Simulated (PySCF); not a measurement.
**C2H6BFN (SMILES NB[CH]CF): UBP86/def2-SVP (density fitting with cc-pvqz-jkfit)**

Aim: the vertical ionisation energy of C2H6BFN at UBP86/def2-SVP (density fitting with cc-pvqz-jkfit), from 2 runs. Input form: a Python script.

Program for the calculation: PySCF 2.14.0.

2 further runs of the same task are left out: 2 set aside as unsound or not needed.

## Step 1: The system as given

C2H6BFN has 11 atoms, charge 0, and is taken as a doublet. SMILES: `NB[CH]CF`. The coordinates come from a GFN2-xTB relaxation. This is one conformer, not always the lowest.

Bond lengths: N1–B2 1.399 Å, B2–C3 1.519 Å, C3–C4 1.476 Å, C4–F5 1.373 Å, N1–H6 1.005 Å, N1–H7 1.006 Å, B2–H8 1.170 Å, C3–H9 1.084 Å, C4–H10 1.103 Å, C4–H11 1.103 Å. Some angles: N1–B2–C3 118.1°, B2–C3–C4 126.8°, C3–C4–F5 113.7°, N1–B2–H8 118.9°, C3–B2–H8 122.9°, B2–N1–H6 123.7°, B2–N1–H7 123.2°, B2–C3–H9 121.8°, C4–C3–H9 111.5°, C3–C4–H10 111.6°.

## Step 2: The energy at UBP86/def2-SVP (density fitting with cc-pvqz-jkfit)

Contents of calc.py:

```python
from pyscf import gto, dft

mol = gto.M(
    atom='''
N     -1.970380    -0.318980     0.723670
B     -0.732840    -0.634710     0.151520
C      0.290140     0.477700    -0.002220
C      1.641350     0.360680    -0.584460
F      1.938190    -0.898870    -1.044160
H     -2.704680    -0.989300     0.867430
H     -2.214550     0.606480     1.033650
H     -0.529550    -1.736470    -0.184960
H      0.087320     1.489080     0.330380
H      1.772270     1.037720    -1.445380
H      2.422720     0.606660     0.154530
''',
    basis='def2-svp',
    verbose=4,
    spin=1,
    max_memory=1860,
    charge=0,
)

myscf = dft.UKS(mol)
myscf.xc = 'bp86'
myscf = myscf.density_fit(auxbasis='cc-pvqz-jkfit')
myscf.conv_tol = 1e-10
myscf.grids.level = 4
myscf.kernel()
if not myscf.converged:
    myscf = myscf.newton().run(myscf.mo_coeff, myscf.mo_occ)

e_final = myscf.e_tot
print('E(%s) = %.9f' % ('BP86', e_final))
```

Started as:

```console
$ OMP_NUM_THREADS=1 python calc.py
```

The program printed:

```text
PySCF version 2.14.0

[... 60 lines left out ...]
WARN: HOMO -0.233515833830683 >= LUMO -0.233515833830682
[... 54 lines left out ...]
converged SCF energy = -259.048600878338  <S^2> = 0.75338393  2S+1 = 2.0033811
E(BP86) = -259.048600878
```

It took 42 s on 1 thread of Arm Neoverse V1, shared host; peak memory 0.45 GiB.

## Step 3: The singlet cation

Contents of calc.py:

```python
from pyscf import gto, dft

molecule = gto.M(
    atom=[
    ('N', (-1.970380, -0.318980, 0.723670)),
    ('B', (-0.732840, -0.634710, 0.151520)),
    ('C', (0.290140, 0.477700, -0.002220)),
    ('C', (1.641350, 0.360680, -0.584460)),
    ('F', (1.938190, -0.898870, -1.044160)),
    ('H', (-2.704680, -0.989300, 0.867430)),
    ('H', (-2.214550, 0.606480, 1.033650)),
    ('H', (-0.529550, -1.736470, -0.184960)),
    ('H', (0.087320, 1.489080, 0.330380)),
    ('H', (1.772270, 1.037720, -1.445380)),
    ('H', (2.422720, 0.606660, 0.154530)),
],
    max_memory=1860,
    basis='def2-svp',
    spin=0,
    verbose=3,
    charge=1,
)

mf = dft.RKS(molecule, xc='bp86')
mf = mf.density_fit(auxbasis='cc-pvqz-jkfit')
mf.conv_tol = 1e-10
mf.grids.level = 4
mf.kernel()
if not mf.converged:
    mf = mf.newton().run(mf.mo_coeff, mf.mo_occ)

energy = mf.e_tot
print(f'total energy: {energy:.8f} hartree')
```

Started as:

```console
$ OMP_NUM_THREADS=1 python calc.py
```

The program printed:

```text
converged SCF energy = -258.749348541277
total energy: -258.74934854 hartree
```

Wall time 27 s (1 thread of Arm Neoverse V1, shared host); peak memory 0.42 GiB.

## Step 4: What came out

Level: UBP86/def2-SVP (density fitting with cc-pvqz-jkfit).

| quantity | value |
| --- | --- |
| doublet C2H6BFN: total energy | -259.04860 Eh |
| doublet C2H6BFN: dipole moment | 3.12 D |
| doublet C2H6BFN: HOMO energy (highest over α and β) | -4.86 eV |
| doublet C2H6BFN: LUMO energy (lowest over α and β) | -3.33 eV |
| doublet C2H6BFN: ⟨S²⟩ | 0.753 |
| singlet cation: total energy | -258.74935 Eh |
| singlet cation: HOMO energy | -13.48 eV |
| singlet cation: LUMO energy | -11.31 eV |
| singlet cation: HOMO–LUMO gap | 2.17 eV |
| vertical ionisation energy (to the singlet cation) | 8.143 eV |

The vertical ionisation energy comes to 8.14 eV (188 kcal/mol). Only the singlet of the ionised species was computed; a triplet could lie lower. Mulliken charges (doublet C2H6BFN) run from -0.23 on F5 to +0.25 on C4; they depend strongly on the basis.
